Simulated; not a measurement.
# La2BN: one candidate of a structure search, part 2 of 4

The task: take a trial cell of La2BN to zero force and stress.

DFT PBE, scalar-relativistic, plane waves, PAW. The steps go on from the part before.

## 4. Another rough relaxation

The end of the coarse run is made exact in the group found at a tolerance of 0.06 Å and reduced to its primitive cell.

The input, input.yaml:

```yaml
crystal:
  lattice:
    - [5.2494042868, 0.0, 0.0]
    - [-2.6247021434, 4.5461174671, 0.0]
    - [0.0, 0.0, 2.9455689848]
  atoms:
    - { symbol: La, position: [0.3333333333, 0.6666666667, 0.5] }
    - { symbol: La, position: [0.6666666667, 0.3333333333, 0.5] }
    - { symbol: B, position: [0.0, 0.0, 0.5] }
    - { symbol: "N", position: [0.0, 0.0, 0.0] }
basis:
  ecutwfc: 420
kpoints:
  mp_grid: { grid: [6, 6, 6] }
hamiltonian:
  xc: pbe
scf:
  occupations: { method: gaussian, width: 0.1 }
  lower_state_search: "off"
output:
  forces: true
  stress: true
  eigenvalues: true
relax:
  adjacent_minimum: "off"
  f_tol: 0.04
  max_steps: 70
  cell: { stress_tol: 0.4 }
```

On the command line:

```bash
$ dft run input.yaml --threads 1 --pin off --max-ram 2048MiB --backend cpu --events-out ev --progress --plain --runs-dir out
```

Output:

```text
Warning: RAYON_NUM_THREADS=1 ignored (pool sized by the plan → 1); use --threads N
Engine: dft, x86_64-unknown-linux-gnu
Pseudopotentials: kind: paw
Pseudopotential: La, paw, valence charge 11, recommended cutoff 420 eV (normal), La.paw
Pseudopotential: B, paw, valence charge 3, recommended cutoff 420 eV (normal), B.paw
Pseudopotential: N, paw, valence charge 5, recommended cutoff 420 eV (normal), N.paw
Functional definition: PBE
  parameter kappa = 0.804
  parameter beta = 0.06672455060314922
  exchange = pbe_x(kappa = kappa, mu = beta*pi^2/3)
  correlation = pbe_c(beta = beta)
Crystal: 4 atoms, lattice volume = 70.294 Å³
Basis set: ecut = 420 eV, 1347 PW (Γ), exchange–correlation on 72×72×40 points (8 copies of the dense FFT grid, shifted against one another)
Bands: 19, of which v1, the nominal top of the filled ones, is band 15 counted from 1 (14 counted from 0)
Symmetry: 24 space group operations
Space group: P6/mmm (ITA 191), of the structure as read, at distance tolerance 4.1e-5 Å
k-points: 28 of 216
Non-local potential: La, projectors of the file, l = 0: 3, l = 1: 2, l = 2: 2, l = 3: 3
Non-local potential: B, projectors of the file, l = 0: 2, l = 1: 2, l = 2: 1
Non-local potential: N, projectors of the file, l = 0: 2, l = 1: 2, l = 2: 1
PAW form: soft (Blöchl's): semilocal exchange-correlation on the pseudo side does not see the compensation charge
PAW one-centre angular grid: La, 590 points (default); XC on 64 Gauss nodes
PAW one-centre angular grid: B, 110 points (default); XC on 64 Gauss nodes
PAW one-centre angular grid: N, 110 points (default); XC on 64 Gauss nodes
Initial density: superposition of atomic densities (neutral atoms: chi_scale 0, normalization atom), corrected by the library's trained network
Initial wavefunctions: pseudopotential atomic-orbital guess
Functional: x = pbe(κ = 0.804, μ = 0.2195149727645171), c = pbe(β = 0.06672455060314922)
SCF iter   1: F=—  HF=-13038.075110 eV  |F-HF|=—  |Δ(HF+E_count)|=         —  Δρ=1.29e-2  dr2=1.95e-1  ethr=1.77e-3  ⟨swp⟩=4.7  Hψ=2661  notcnv=0
preconditioner: auto → none  [metal: Δε(μ)=0.038 eV  Ē_g=11.630 eV  σ=0.100 eV  W_gap=0.21  n_scr=8 (ndim 8)  ℏωp=22.6 eV  f_vac=0.000  D(μ)=3.03/eV (n_scr^D=32)  sad-step TF]
SCF iter   2: F=—  HF=-13038.059115 eV  |F-HF|=—  |Δ(HF+E_count)|=   1.60e-2  Δρ=8.29e-3  dr2=9.62e-2  ethr=6.50e-4  ⟨swp⟩=2.3  Hψ=849  notcnv=0  defer=1
SCF iter   3: F=—  HF=-13038.049265 eV  |F-HF|=—  |Δ(HF+E_count)|=   9.85e-3  Δρ=3.63e-3  dr2=1.46e-2  ethr=3.21e-4  ⟨swp⟩=2.2  Hψ=786  notcnv=0  defer=1
SCF iter   4: F=—  HF=-13038.046829 eV  |F-HF|=—  |Δ(HF+E_count)|=   2.44e-3  Δρ=6.55e-4  dr2=1.31e-4  ethr=4.87e-5  ⟨swp⟩=2.1  Hψ=1084  notcnv=0
SCF iter   5: F=—  HF=-13038.046877 eV  |F-HF|=—  |Δ(HF+E_count)|=   4.80e-5  Δρ=2.11e-4  dr2=3.59e-5  ethr=4.36e-7  ⟨swp⟩=2.1  Hψ=966  notcnv=0
SCF iter   6: F=—  HF=-13038.046913 eV  |F-HF|=—  |Δ(HF+E_count)|=   3.59e-5  Δρ=3.95e-5  dr2=1.21e-6  ethr=1.20e-7  ⟨swp⟩=2.4  Hψ=891  notcnv=0
SCF iter   7: F=-13038.046913 eV  HF=-13038.046913 eV  |F-HF|=3.16e-8  |Δ(HF+E_count)|=   1.86e-7  Δρ=1.28e-5  dr2=4.68e-8  ethr=3.33e-10  ⟨swp⟩=6.0  Hψ=3084  notcnv=0
SCF 1 converged in 7 iterations: F = -13038.046913 eV  dr2 = 4.68e-8
relax step   1: F+E_penalty+E_count = -13038.04691329 eV  Δ(F+E_penalty+E_count) = +0.000e0 eV  max|allowed force component| = 2.591e-16 eV/Å  Δτ_max = 0.0000 Å  P = +1.108 GPa  Ω = 70.294 Å³  (7 SCF iters, dr2 threshold 1.00e-7 eV, accepted)
Crystal: 4 atoms, lattice volume = 73.530 Å³
Basis set: ecut = 420 eV, 1431 PW (Γ), exchange–correlation on 72×72×40 points (8 copies of the dense FFT grid, shifted against one another)
Initial density: handed on by an earlier stage of this run
Initial wavefunctions: those handed on with the density
iter 1 solved again at ethr=1.12e-4 eV; its pass at ethr=3.10e-3 eV (dr2=3.36e-2 eV) is discarded
SCF iter   1: F=—  HF=-13038.074372 eV  |F-HF|=—  |Δ(HF+E_count)|=         —  Δρ=5.84e-3  dr2=3.42e-2  ethr=1.12e-4  ⟨swp⟩=1.2  Hψ=4243  notcnv=0
preconditioner: auto → Kerker (q_TF=auto, 2.350 Å⁻¹)  [metal: Δε(μ)=0.027 eV  Ē_g=11.577 eV  σ=0.100 eV  W_gap=0.15  n_scr=14 (ndim 8)  ℏωp=22.1 eV  f_vac=0.000  D(μ)=3.89/eV (n_scr^D=32)]
SCF iter   2: F=—  HF=-13038.067073 eV  |F-HF|=—  |Δ(HF+E_count)|=   7.30e-3  Δρ=2.71e-3  dr2=6.76e-3  ethr=1.12e-4  ⟨swp⟩=2.0  Hψ=694  notcnv=0
SCF iter   3: F=—  HF=-13038.065845 eV  |F-HF|=—  |Δ(HF+E_count)|=   1.23e-3  Δρ=1.25e-3  dr2=1.79e-3  ethr=2.25e-5  ⟨swp⟩=1.7  Hψ=620  notcnv=0
SCF iter   4: F=—  HF=-13038.065522 eV  |F-HF|=—  |Δ(HF+E_count)|=   3.23e-4  Δρ=3.69e-4  dr2=1.21e-4  ethr=5.95e-6  ⟨swp⟩=2.6  Hψ=869  notcnv=0
SCF iter   5: F=—  HF=-13038.065536 eV  |F-HF|=—  |Δ(HF+E_count)|=   1.34e-5  Δρ=9.99e-5  dr2=8.07e-6  ethr=4.03e-7  ⟨swp⟩=1.7  Hψ=750  notcnv=0
SCF iter   6: F=-13038.065538 eV  HF=-13038.065538 eV  |F-HF|=5.14e-8  |Δ(HF+E_count)|=   2.62e-6  Δρ=1.94e-5  dr2=2.08e-7  ethr=1.33e-9  ⟨swp⟩=6.8  Hψ=3315  notcnv=0
SCF 2 converged in 6 iterations: F = -13038.065538 eV  dr2 = 2.08e-7
relax step   2: F+E_penalty+E_count = -13038.06553846 eV  Δ(F+E_penalty+E_count) = -1.863e-2 eV  max|allowed force component| = 5.181e-16 eV/Å  Δτ_max = 0.0000 Å  P = -1.549 GPa  Ω = 73.530 Å³  energy of the carried Pulay correction = -3.550e-3 eV  (6 SCF iters, dr2 threshold 4.00e-7 eV, accepted)
Crystal: 4 atoms, lattice volume = 77.211 Å³
Basis set: ecut = 420 eV, 1533 PW (Γ), exchange–correlation on 72×72×40 points (8 copies of the dense FFT grid, shifted against one another)
iter 1 solved again at ethr=1.33e-3 eV; its pass at ethr=3.10e-3 eV (dr2=3.98e-1 eV) is discarded
SCF iter   1: F=—  HF=-13038.264571 eV  |F-HF|=—  |Δ(HF+E_count)|=         —  Δρ=1.82e-2  dr2=4.00e-1  ethr=1.33e-3  ⟨swp⟩=1.0  Hψ=4941  notcnv=0
preconditioner: auto → Kerker (q_TF=auto, 2.331 Å⁻¹)  [metal: Δε(μ)=0.046 eV  Ē_g=11.656 eV  σ=0.100 eV  W_gap=0.24  n_scr=14 (ndim 8)  ℏωp=21.5 eV  f_vac=0.000  D(μ)=5.05/eV (n_scr^D=68)]
SCF iter   2: F=—  HF=-13038.175271 eV  |F-HF|=—  |Δ(HF+E_count)|=   8.93e-2  Δρ=8.96e-3  dr2=1.10e-1  ethr=1.33e-3  ⟨swp⟩=2.9  Hψ=855  notcnv=0
SCF iter   3: F=—  HF=-13038.149117 eV  |F-HF|=—  |Δ(HF+E_count)|=   2.62e-2  Δρ=3.88e-3  dr2=1.45e-2  ethr=3.66e-4  ⟨swp⟩=3.0  Hψ=1034  notcnv=0
SCF iter   4: F=—  HF=-13038.145821 eV  |F-HF|=—  |Δ(HF+E_count)|=   3.30e-3  Δρ=1.16e-3  dr2=1.79e-3  ethr=4.84e-5  ⟨swp⟩=2.2  Hψ=984  notcnv=0
SCF iter   5: F=—  HF=-13038.145641 eV  |F-HF|=—  |Δ(HF+E_count)|=   1.80e-4  Δρ=3.36e-4  dr2=8.28e-5  ethr=5.98e-6  ⟨swp⟩=2.1  Hψ=757  notcnv=0
SCF iter   6: F=—  HF=-13038.145679 eV  |F-HF|=—  |Δ(HF+E_count)|=   3.80e-5  Δρ=6.74e-5  dr2=2.07e-6  ethr=2.76e-7  ⟨swp⟩=2.3  Hψ=912  notcnv=0
SCF iter   7: F=-13038.145680 eV  HF=-13038.145680 eV  |F-HF|=1.39e-9  |Δ(HF+E_count)|=   9.07e-7  Δρ=9.50e-6  dr2=5.91e-8  ethr=1.33e-9  ⟨swp⟩=9.6  Hψ=3638  notcnv=0
SCF 3 converged in 7 iterations: F = -13038.145680 eV  dr2 = 5.91e-8
relax step   3: F+E_penalty+E_count = -13038.14568015 eV  Δ(F+E_penalty+E_count) = -8.014e-2 eV  max|allowed force component| = 1.180e-16 eV/Å  Δτ_max = 0.0000 Å  P = +1.761 GPa  Ω = 77.211 Å³  energy of the carried Pulay correction = -8.282e-3 eV  (7 SCF iters, dr2 threshold 4.00e-7 eV, accepted)
[... 11 lines left out ...]
relax step   4: F+E_penalty+E_count = -13038.15483812 eV  Δ(F+E_penalty+E_count) = -9.158e-3 eV  max|allowed force component| = 8.327e-17 eV/Å  Δτ_max = 0.0000 Å  P = +0.748 GPa  Ω = 79.106 Å³  energy of the carried Pulay correction = -1.016e-2 eV  (6 SCF iters, dr2 threshold 4.00e-7 eV, accepted)
[... 11 lines left out ...]
relax step   5: F+E_penalty+E_count = -13038.15587502 eV  Δ(F+E_penalty+E_count) = -1.037e-3 eV  max|allowed force component| = 3.238e-17 eV/Å  Δτ_max = 0.0000 Å  P = -0.079 GPa  Ω = 80.714 Å³  energy of the carried Pulay correction = -1.171e-2 eV  (6 SCF iters, dr2 threshold 4.00e-7 eV, accepted)
[... 11 lines left out ...]
relax step   6: F+E_penalty+E_count = -13038.19046404 eV  Δ(F+E_penalty+E_count) = -3.459e-2 eV  max|allowed force component| = 4.163e-17 eV/Å  Δτ_max = 0.0000 Å  P = +0.425 GPa  Ω = 80.714 Å³  stress off target by 6.81e-1 GPa  SCF on the basis re-selected at this cell (its energy is not comparable with the rows above)  (6 SCF iters)
[... 13 lines left out ...]
relax step   7: F+E_penalty+E_count = -13038.17165048 eV  Δ(F+E_penalty+E_count) = +1.881e-2 eV  max|allowed force component| = 1.908e-17 eV/Å  Δτ_max = 0.0000 Å  P = +1.156 GPa  Ω = 84.578 Å³  energy of the carried Pulay correction = -4.639e-3 eV  (7 SCF iters, dr2 threshold 4.00e-7 eV, rejected (line search))
[... 13 lines left out ...]
relax step   8: F+E_penalty+E_count = -13038.19435104 eV  Δ(F+E_penalty+E_count) = -3.887e-3 eV  max|allowed force component| = 2.776e-17 eV/Å  Δτ_max = 0.0000 Å  P = +0.091 GPa  Ω = 82.753 Å³  energy of the carried Pulay correction = -2.143e-3 eV  (8 SCF iters, accepted)
iter 1 solved again at ethr=2.86e-8 eV; its pass at ethr=3.10e-3 eV (dr2=8.57e-6 eV) is discarded
SCF iter   1: F=—  HF=-13038.196566 eV  |F-HF|=—  |Δ(HF+E_count)|=         —  Δρ=8.47e-5  dr2=1.02e-6  ethr=2.86e-8  ⟨swp⟩=5.0  Hψ=4728  notcnv=0
preconditioner: auto → Kerker (q_TF=auto, 2.304 Å⁻¹)  [metal: Δε(μ)=0.018 eV  Ē_g=11.545 eV  σ=0.100 eV  W_gap=0.10  n_scr=14 (ndim 8)  ℏωp=20.8 eV  f_vac=0.000  D(μ)=5.34/eV (n_scr^D=68)]
SCF iter   2: F=—  HF=-13038.196580 eV  |F-HF|=—  |Δ(HF+E_count)|=   1.42e-5  Δρ=4.29e-5  dr2=2.23e-7  ethr=3.40e-9  ⟨swp⟩=2.0  Hψ=849  notcnv=0
SCF iter   3: F=—  HF=-13038.196581 eV  |F-HF|=—  |Δ(HF+E_count)|=   9.78e-7  Δρ=1.56e-5  dr2=2.47e-8  ethr=7.43e-10  ⟨swp⟩=2.0  Hψ=849  notcnv=0
SCF iter   4: F=-13038.196581 eV  HF=-13038.196581 eV  |F-HF|=1.09e-10  |Δ(HF+E_count)|=   1.49e-7  Δρ=9.43e-7  dr2=7.31e-10  ethr=8.53e-12  ⟨swp⟩=4.8  Hψ=2799  notcnv=0
SCF 9 converged in 4 iterations: F = -13038.196581 eV  dr2 = 7.31e-10
relax step   9: F+E_penalty+E_count = -13038.19658107 eV  Δ(F+E_penalty+E_count) = -2.230e-3 eV  max|allowed force component| = 3.469e-17 eV/Å  Δτ_max = 0.0000 Å  P = +0.098 GPa  Ω = 82.753 Å³  stress off target by 1.74e-1 GPa  SCF on the basis re-selected at this cell (its energy is not comparable with the rows above)  (4 SCF iters)
basis re-selected at this cell: Δ(F+E_penalty+E_count) = -2.230e-3 eV, ΔP = +0.007 GPa vs the last step (what re-selecting the basis moved, of the pressure what is left beyond the Pulay correction that the steps carried, after the strain that the cell walked since its last selection, with what the two solves' SCF thresholds leave and, on support functions, any second-order correction that the steps lacked; it is no measure of the basis error at this ecutwfc). This SCF's stress stands 1.74e-1 GPa from its target on what of the cell is left free (relax.cell.stress_tol is 4.00e-1 GPa) and its largest allowed force component is 3.47e-17 eV/Å (relax.f_tol is 4.00e-2 eV/Å): within both
SCF converged after 4 iterations
Free energy (F): -13038.196581 eV
Harris-Foulkes:  -13038.196581 eV  (|F-HF|=1.09e-10)
Internal energy: -13038.169866 eV  (E = F + TS)
E sigma→0 (E₀):  -13038.183223 eV
Entropy (-TS):   -0.026715 eV (-6.679 meV/atom)
Fermi energy:    11.715387 eV
--- Per-component energies (eV) ---
  E_band       = -55.332329
  E_kinetic    = 572.418760
  E_local      = -889.438855  (includes V_loc(G=0)·N_el)
  E_nonlocal   = 248.717144
  E_hartree    = 286.041557
  E_xc         = -371.584450
  E_vxc        = -410.906601  (∫ρ·V_xc dr)
  E_paw        = -11039.249884  (= ΣΔE_a)
  E_vpaw       = -148.206281  (= ΣTr[D̂ρ^β])
  E_aug_tail   = 0.000091  (compensation charges beyond the density's cutoff)
  E_ewald      = -1845.074229
  E_smearing   = -0.026715  (= −TS)
  E_closure    = 0.000000  (closes the sum)
  Σ components = -13038.196581   (vs F -13038.196581, Δ=0.00e0)
--- Forces (eV/Å), atoms counted from 1 ---
  atom   1  La     0.00000000    -0.00000000    -0.00000000
  atom   2  La    -0.00000000     0.00000000     0.00000000
  atom   3  B      0.00000000     0.00000000     0.00000000
  atom   4  N     -0.00000000    -0.00000000     0.00000000
  max |Σ_I F_I| component: 1.05e-30 eV/Å
--- Stress (GPa, compression-positive) ---
        0.174220       0.000000       0.000000
        0.000000       0.174220      -0.000000
        0.000000      -0.000000      -0.053700
  P = ⅓ Tr σ = 0.0982 GPa (0.982 kbar)
--- Band table (eV; the first three rows and the last of 28) ---
  k-point 0: bands = ["-21.5320", "-21.2058", "-5.8240", "-5.7036", "-5.7036", "-4.5462", "-4.5462", "-2.1212", "-1.8889", "2.8857", "5.5562", "5.5562", "9.7307", "10.9356", "11.8494", "12.8996", "12.8996", "13.2091", "13.2091"]
  k-point 1: bands = ["-21.2975", "-20.9743", "-5.6971", "-5.4887", "-5.4887", "-4.3528", "-4.3528", "-3.7979", "-3.5056", "2.3753", "5.9735", "5.9735", "10.2444", "12.3841", "12.3841", "13.0423", "13.1497", "13.1497", "13.3208"]
  k-point 2: bands = ["-20.7715", "-20.4562", "-6.4181", "-6.0278", "-5.3619", "-5.0170", "-5.0170", "-3.9347", "-3.9347", "1.4475", "7.1152", "7.1152", "10.4420", "10.4420", "11.4509", "12.3788", "12.3788", "13.0574", "13.0574"]
  k-point 27: bands = ["-20.3195", "-20.3195", "-7.3133", "-7.3133", "-5.2339", "-4.9178", "-4.2387", "-4.2387", "-3.5212", "1.0778", "8.0362", "8.0362", "9.1735", "11.0958", "11.0958", "11.4498", "11.4498", "12.7762", "13.0171"]
--- Relaxed structure (7 steps of the walk, 6 accepted, 2 SCFs on fresh bases) ---
  F+E_penalty+E_count = -13038.19658107 eV   max|allowed force component| = 3.469e-17 eV/Å   (the final SCF, on the basis selected at the relaxed cell)
  cell:  # Å, volume = 82.7530 Å³
    - [5.8196997687819, -7.838997533717492e-33, -3.266248972382288e-34]
    - [-2.90984988439095, 5.040007842163549, 5.5904009957326864e-18]
    - [-1.8327720907076407e-34, 3.622192322303285e-18, 2.821317105832867]
  atoms:
    - { symbol: La, position: [0.33333333333333326, 0.6666666666666667, 0.5] }
    - { symbol: La, position: [0.6666666666666667, 0.33333333333333337, 0.5] }
    - { symbol: B, position: [-2.1666711874356403e-34, -1.4444474582904269e-34, 0.5] }
    - { symbol: N, position: [-2.578336732087586e-34, -1.9769997451334483e-34, -7.418412301374843e-68] }
```

It took 34 s on 1 thread of Intel Xeon Platinum 8375C at 2.90GHz (Ice Lake), shared host; peak memory 0.42 GiB.

Relaxation path:

```csv
step,energy from step 1 (eV/cell),largest force component (eV/Å),pressure (GPa),volume (Å³)
1,0.0000,0.0000,1.11,70.29
2,-0.0186,0.0000,-1.55,73.53
3,-0.0988,0.0000,1.76,77.21
4,-0.1079,0.0000,0.75,79.11
5,-0.1090,0.0000,-0.08,80.71
6,-0.1436,0.0000,0.42,80.71
7,-0.1247,0.0000,1.16,84.58
8,-0.1474,0.0000,0.09,82.75
9,-0.1497,0.0000,0.10,82.75
```

Step 1 is the start. Steps 6, 9 each repeat the geometry before them on a plane-wave basis chosen anew, so the energy can jump there without any move. Step 7 was tried and not accepted.

|  | before | after | change |
| --- | --- | --- | --- |
| a (Å) | 5.249 | 5.820 | +10.9 % |
| b (Å) | 5.249 | 5.820 | +10.9 % |
| c (Å) | 2.946 | 2.821 | -4.2 % |
| volume (Å³/atom) | 17.57 | 20.69 | +17.7 % |
| shortest distance (Å) | 1.473 | 1.411 | -4.2 % |
| space group (0.01 Å) | P6/mmm | P6/mmm | same |

Forces and stress were held to the start's 24 operations: a distortion of lower symmetry was not tested.

(Continued in part 3 of 4.)
